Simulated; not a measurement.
# The series with 17 electrons, Cl to Ts¹⁰⁰⁺

What does a rising nuclear charge do to the levels of a fixed set of electrons? The series is run ion by ion, all in [Ne] 3s2 3p5.

Program: a radial shooting solver on a logarithmic mesh, Libxc functionals. Level of theory: scalar-relativistic Kohn-Sham, r2SCAN, spin-polarised, spherical densities, finite nucleus; open shells are filled with parallel spins first. These are calculated values, not measurements, unless marked.

**1. Starting point**

- electrons: 17
- ions: Cl, Ti⁵⁺, Co¹⁰⁺, Ge¹⁵⁺, Rb²⁰⁺, Mo²⁵⁺, Ag³⁰⁺, Te³⁵⁺, La⁴⁰⁺, Sm⁴⁵⁺, Ho⁵⁰⁺, Hf⁵⁵⁺, Ir⁶⁰⁺, Pb⁶⁵⁺, Fr⁷⁰⁺, U⁷⁵⁺, Bk⁸⁰⁺, No⁸⁵⁺, Bh⁹⁰⁺, Cn⁹⁵⁺, Ts¹⁰⁰⁺
- configuration: [Ne] 3s2 3p5

The outer shells:

[Ne] 3s2 3p5
```
[Ne] core
3s [↑↓]
3p [↑↓][↑↓][↑ ]
```

In the logs a row gives level, spin channel, occupation and eigenvalue; Etot, Ekin, Encl (electron-nucleus), Eh (Hartree) and Exc are energies, all in hartree; err is the last residual, it the number of iterations.

**2. Cl**

Input:

```text
Z 17
configuration [Ne] 3s2 3p5
relativity scalar-relativistic
functional r2scan,r2scan
spin polarised
nucleus finite rms 3.3654 fm
c 137.035999084
```

The log of the run:

```text
1s      1   1.0000        -101.64313052
2s      1   1.0000          -9.47969653
2p      1   3.0000          -7.15831576
3s      1   1.0000          -0.81565333
3p      1   3.0000          -0.34732470
1s      2   1.0000        -101.63460708
2s      2   1.0000          -9.47548136
2p      2   3.0000          -7.14925664
3s      2   1.0000          -0.76812771
3p      2   2.0000          -0.30456971
Etot -461.5956185010555
Ekin 463.69088618124107
Encl -1100.6203152215194
Eh 203.58128493940686
Exc -28.24747440018399
err 1.246952027309965e-06
it 14
```

3p down is the highest filled level (-8.288 eV).

From the orbitals of this run (lengths in bohr):

```
  level  occupation  energy (eV)     <r>  outermost maximum (interpolated)  90 % within  nodes
  2s up           1      -257.96  0.4424                             0.361        0.691      1
2s down           1      -257.84  0.4425                             0.361        0.691      1
  2p up           3      -194.79  0.4062                             0.302        0.674      0
2p down           3      -194.54  0.4063                             0.302        0.674      0
  3s up           1      -22.195   1.540                              1.28         2.34      2
3s down           1      -20.902   1.551                              1.29         2.36      2
  3p up           3       -9.451   1.820                              1.43         2.87      1
3p down           2       -8.288   1.857                              1.44         2.95      1
```

The radial density on a logarithmic grid:

```csv
r (bohr),4πr²ρ (e/bohr)
0.00378,0.5326
0.00542,1.029
0.00783,1.969
0.0113,3.631
0.0163,6.355
0.0236,10.32
0.0341,15.04
0.0493,18.86
0.0706,19.38
0.102,16.11
0.147,13.30
0.213,15.84
0.308,19.42
0.445,15.05
0.643,6.374
0.921,3.660
1.33,4.609
1.92,3.223
2.78,1.056
4.01,0.1535
5.80,0.008307
```

**3. Ti⁵⁺**

Input:

```text
Z 22
configuration [Ne] 3s2 3p5 4s0 3d0 4p0
relativity scalar-relativistic
functional r2scan,r2scan
spin polarised
nucleus finite rms 3.5921 fm
c 137.035999084
```

The log of the run:

```text
1s      1   1.0000        -182.67835666
2s      1   1.0000         -23.00322476
2p      1   3.0000         -19.51605919
3s      1   1.0000          -5.07949232
3p      1   3.0000          -4.12047124
4s      1   0.0000          -1.71343935
3d      1   0.0000          -2.65923381
4p      1   0.0000          -1.44242562
1s      2   1.0000        -182.65588659
2s      2   1.0000         -22.99456032
2p      2   3.0000         -19.49454623
3s      2   1.0000          -4.99448998
3p      2   2.0000          -4.03776269
4s      2   0.0000          -1.69135010
3d      2   0.0000          -2.58664414
4p      2   0.0000          -1.42729259
Etot -846.7695766807673
Ekin 854.1224830196637
Encl -1963.7513548412305
Eh 302.73191710210256
Exc -39.87262196130288
err 1.162171771353843e-06
it 12
```

3p down is the highest filled level (-109.87 eV).

**4. Co¹⁰⁺**

Input:

```text
Z 27
configuration [Ne] 3s2 3p5 4s0 3d0 4p0
relativity scalar-relativistic
functional r2scan,r2scan
spin polarised
nucleus finite rms 3.7875 fm
c 137.035999084
```

The log of the run:

```text
1s      1   1.0000        -289.73800143
2s      1   1.0000         -43.19099106
2p      1   3.0000         -38.37352174
3s      1   1.0000         -12.31581072
3p      1   3.0000         -10.82943659
4s      1   0.0000          -5.15565526
3d      1   0.0000          -8.54949574
4p      1   0.0000          -4.64241901
1s      2   1.0000        -289.70010414
2s      2   1.0000         -43.17811041
2p      2   3.0000         -38.33943685
3s      2   1.0000         -12.19485111
3p      2   2.0000         -10.70893466
4s      2   0.0000          -5.11344397
3d      2   0.0000          -8.44474604
4p      2   0.0000          -4.60672429
Etot -1355.1460487437605
Ekin 1373.6225056582728
Encl -3077.403743481593
Eh 400.09250353776616
Exc -51.4573144582061
err 2.4126136848642875e-06
it 12
```

The top filled level is 3p down, -291.40 eV.

**5. Ge¹⁵⁺**

Input:

```text
Z 32
configuration [Ne] 3s2 3p5 4s0 3d0 4p0
relativity scalar-relativistic
functional r2scan,r2scan
spin polarised
nucleus finite rms 4.0742 fm
c 137.035999084
```

The log of the run:

```text
1s      1   1.0000        -423.19567500
2s      1   1.0000         -70.03806738
2p      1   3.0000         -63.64804514
3s      1   1.0000         -22.46660713
3p      1   3.0000         -20.39529054
4s      1   0.0000         -10.23351133
3d      1   0.0000         -17.29098312
4p      1   0.0000          -9.46094424
1s      2   1.0000        -423.14168598
2s      2   1.0000         -70.02097546
2p      2   3.0000         -63.60147688
3s      2   1.0000         -22.31023499
3p      2   2.0000         -20.23741553
4s      2   0.0000         -10.17167830
3d      2   0.0000         -17.15717238
4p      2   0.0000          -9.40503316
Etot -1988.363208445312
Ekin 2027.2362956579873
Encl -4450.073843664386
Eh 497.60602938479747
Exc -63.13168982371069
err 3.029492689176044e-06
it 11
```

The top filled level is 3p down, -550.69 eV.

**6. Rb²⁰⁺**

Input:

```text
Z 37
configuration [Ne] 3s2 3p5 4s0 3d0 4p0
relativity scalar-relativistic
functional r2scan,r2scan
spin polarised
nucleus finite rms 4.2036 fm
c 137.035999084
```

The log of the run:

```text
1s      1   1.0000        -583.64213963
2s      1   1.0000        -103.68623195
2p      1   3.0000         -95.37193115
3s      1   1.0000         -35.56533469
3p      1   3.0000         -32.82043469
4s      1   0.0000         -16.95123111
3d      1   0.0000         -28.84815123
4p      1   0.0000         -15.88714397
1s      2   1.0000        -583.57159288
2s      2   1.0000        -103.66482209
2p      2   3.0000         -95.31291643
3s      2   1.0000         -35.37358776
3p      2   2.0000         -32.62523970
4s      2   0.0000         -16.86996893
3d      2   0.0000         -28.68600797
4p      2   0.0000         -15.81148635
Etot -2748.748526380951
Ekin 2821.721822180375
Encl -6091.398623284362
Eh 595.8786937675402
Exc -74.9504190445045
err 1.8541357902696493e-06
it 11
```

3p down is the highest filled level (-887.78 eV).

**7. Mo²⁵⁺**

Input:

```text
Z 42
configuration [Ne] 3s2 3p5 4s0 3d0 4p0
relativity scalar-relativistic
functional r2scan,r2scan
spin polarised
nucleus finite rms 4.4091 fm
c 137.035999084
```

The log of the run:

```text
1s      1   1.0000        -771.82828611
2s      1   1.0000        -144.34330986
2p      1   3.0000        -133.61162212
3s      1   1.0000         -51.67449079
3p      1   3.0000         -48.12782619
4s      1   0.0000         -25.33201817
3d      1   0.0000         -43.21359143
4p      1   0.0000         -23.92766025
1s      2   1.0000        -771.74077035
2s      2   1.0000        -144.31742261
2p      2   3.0000        -133.54015475
3s      2   1.0000         -51.44713551
3p      2   2.0000         -47.89522711
4s      2   0.0000         -25.23141199
3d      2   0.0000         -43.02321420
4p      2   0.0000         -23.83263146
Etot -3639.21096916746
Ekin 3765.6023417291417
Encl -8013.135022651713
Eh 695.2778095840864
Exc -86.95609782897452
err 5.538746079621661e-07
it 12
```

3p down is the highest filled level (-1303.3 eV).

**8. Ag³⁰⁺**

Input:

```text
Z 47
configuration [Ne] 3s2 3p5 4s0 3d0 4p0
relativity scalar-relativistic
functional r2scan,r2scan
spin polarised
nucleus finite rms 4.5454 fm
c 137.035999084
```

The log of the run:

```text
1s      1   1.0000        -988.67580989
2s      1   1.0000        -192.27510731
2p      1   3.0000        -178.45472481
3s      1   1.0000         -70.87773101
3p      1   3.0000         -66.35147471
4s      1   0.0000         -35.41018642
3d      1   0.0000         -60.39014208
4p      1   0.0000         -33.59666474
1s      2   1.0000        -988.57092040
2s      2   1.0000        -192.24454545
2p      2   3.0000        -178.37076849
3s      2   1.0000         -70.61435266
3p      2   2.0000         -66.08131271
4s      2   0.0000         -35.29026959
3d      2   0.0000         -60.17136506
4p      2   0.0000         -33.48257690
Etot -4663.276104753899
Ekin 4869.46015937221
Encl -10229.651940140448
Eh 796.1053403033596
Exc -99.18966428902031
err 6.110561708323718e-07
it 12
```

The top filled level is 3p down, -1798.2 eV.

**9. Te³⁵⁺**

Input:

```text
Z 52
configuration [Ne] 3s2 3p5 4s0 3d0 4p0
relativity scalar-relativistic
functional r2scan,r2scan
spin polarised
nucleus finite rms 4.7423 fm
c 137.035999084
```

The log of the run:

```text
1s      1   1.0000       -1235.29270077
2s      1   1.0000        -247.80839894
2p      1   3.0000        -230.00662453
3s      1   1.0000         -93.27931897
3p      1   3.0000         -87.53394055
4s      1   0.0000         -47.22969452
3d      1   0.0000         -80.38608392
4p      1   0.0000         -44.91332676
1s      2   1.0000       -1235.17002131
2s      2   1.0000        -247.77292793
2p      2   3.0000        -229.91012094
3s      2   1.0000         -92.97936312
3p      2   2.0000         -87.22600312
4s      2   0.0000         -47.09046818
3d      2   0.0000         -80.13859215
4p      2   0.0000         -44.78046514
Etot -5825.138366594704
Ekin 6146.280372272759
Encl -12758.37292975626
Eh 898.6478881004311
Exc -111.69369721163487
err 3.68019787012342e-06
it 10
```

3p down is the highest filled level (-2373.5 eV).

**10. La⁴⁰⁺**

Input:

```text
Z 57
configuration [Ne] 3s2 3p5 4s0 3d0 4p0
relativity scalar-relativistic
functional r2scan,r2scan
spin polarised
nucleus finite rms 4.855 fm
c 137.035999084
```

The log of the run:

```text
1s      1   1.0000       -1513.01247785
2s      1   1.0000        -311.34050292
2p      1   3.0000        -288.38943752
3s      1   1.0000        -119.00634643
3p      1   3.0000        -111.72557596
4s      1   0.0000         -60.84456986
3d      1   0.0000        -103.21339837
4p      1   0.0000         -57.90099991
1s      2   1.0000       -1512.87157680
2s      2   1.0000        -311.29984286
2p      2   3.0000        -288.28031073
3s      2   1.0000        -118.66914092
3p      2   2.0000        -111.37960431
4s      2   0.0000         -60.68601108
3d      2   0.0000        -102.93677028
4p      2   0.0000         -57.74965258
Etot -7129.775389139514
Ekin 7612.0672458653025
Encl -15620.527558611917
Eh 1003.1997235150438
Exc -124.51479990794344
err 4.16815999157046e-06
it 9
```

3p down is the highest filled level (-3030.8 eV).

**11. Sm⁴⁵⁺**

Input:

```text
Z 62
configuration [Ne] 3s2 3p5 4s0 3d0 4p0
relativity scalar-relativistic
functional r2scan,r2scan
spin polarised
nucleus finite rms 5.0819 fm
c 137.035999084
```

The log of the run:

```text
1s      1   1.0000       -1823.41011715
2s      1   1.0000        -383.34873436
2p      1   3.0000        -353.74206483
3s      1   1.0000        -148.21138691
3p      1   3.0000        -138.98443628
4s      1   0.0000         -76.31976560
3d      1   0.0000        -128.88706794
4p      1   0.0000         -72.58698125
1s      2   1.0000       -1823.25054739
2s      2   1.0000        -383.30255044
2p      2   3.0000        -353.62022436
3s      2   1.0000        -147.83615728
3p      2   2.0000        -138.60012707
4s      2   0.0000         -76.14183025
3d      2   0.0000        -128.58079316
4p      2   0.0000         -72.41746330
Etot -8583.01318190842
Ekin 9286.337243518718
Encl -18841.71819333535
Eh 1110.0722834231206
Exc -137.7045155149076
err 1.2431397346379288e-06
it 10
```

Highest occupied level: 3p down at -3771.5 eV.

**12. Ho⁵⁰⁺**

Input:

```text
Z 67
configuration [Ne] 3s2 3p5 4s0 3d0 4p0
relativity scalar-relativistic
functional r2scan,r2scan
spin polarised
nucleus finite rms 5.2022 fm
c 137.035999084
```

The log of the run:

```text
1s      1   1.0000       -2168.39601444
2s      1   1.0000        -464.41239810
2p      1   3.0000        -426.22020548
3s      1   1.0000        -181.07852413
3p      1   3.0000        -169.37635601
4s      1   0.0000         -93.73341297
3d      1   0.0000        -157.42466032
4p      1   0.0000         -89.00248095
1s      2   1.0000       -2168.21732297
2s      2   1.0000        -464.36028714
2p      2   3.0000        -426.08554971
3s      2   1.0000        -180.66440302
3p      2   2.0000        -168.95335996
4s      2   0.0000         -93.53603475
3d      2   0.0000        -157.08814637
4p      2   0.0000         -88.81515985
Etot -10191.785660489342
Ekin 11193.512399519692
Encl -22453.585761709677
Eh 1219.610358740678
Exc -151.3226570400348
err 7.472792958311015e-07
it 10
```

3p down is the highest filled level (-4597.5 eV).

[end of part 1 of 2]

Time and hardware: 21 timed runs behind this took 0.12 to 0.18 s of wall time each (median 0.14 s), on one thread (processor not recorded).
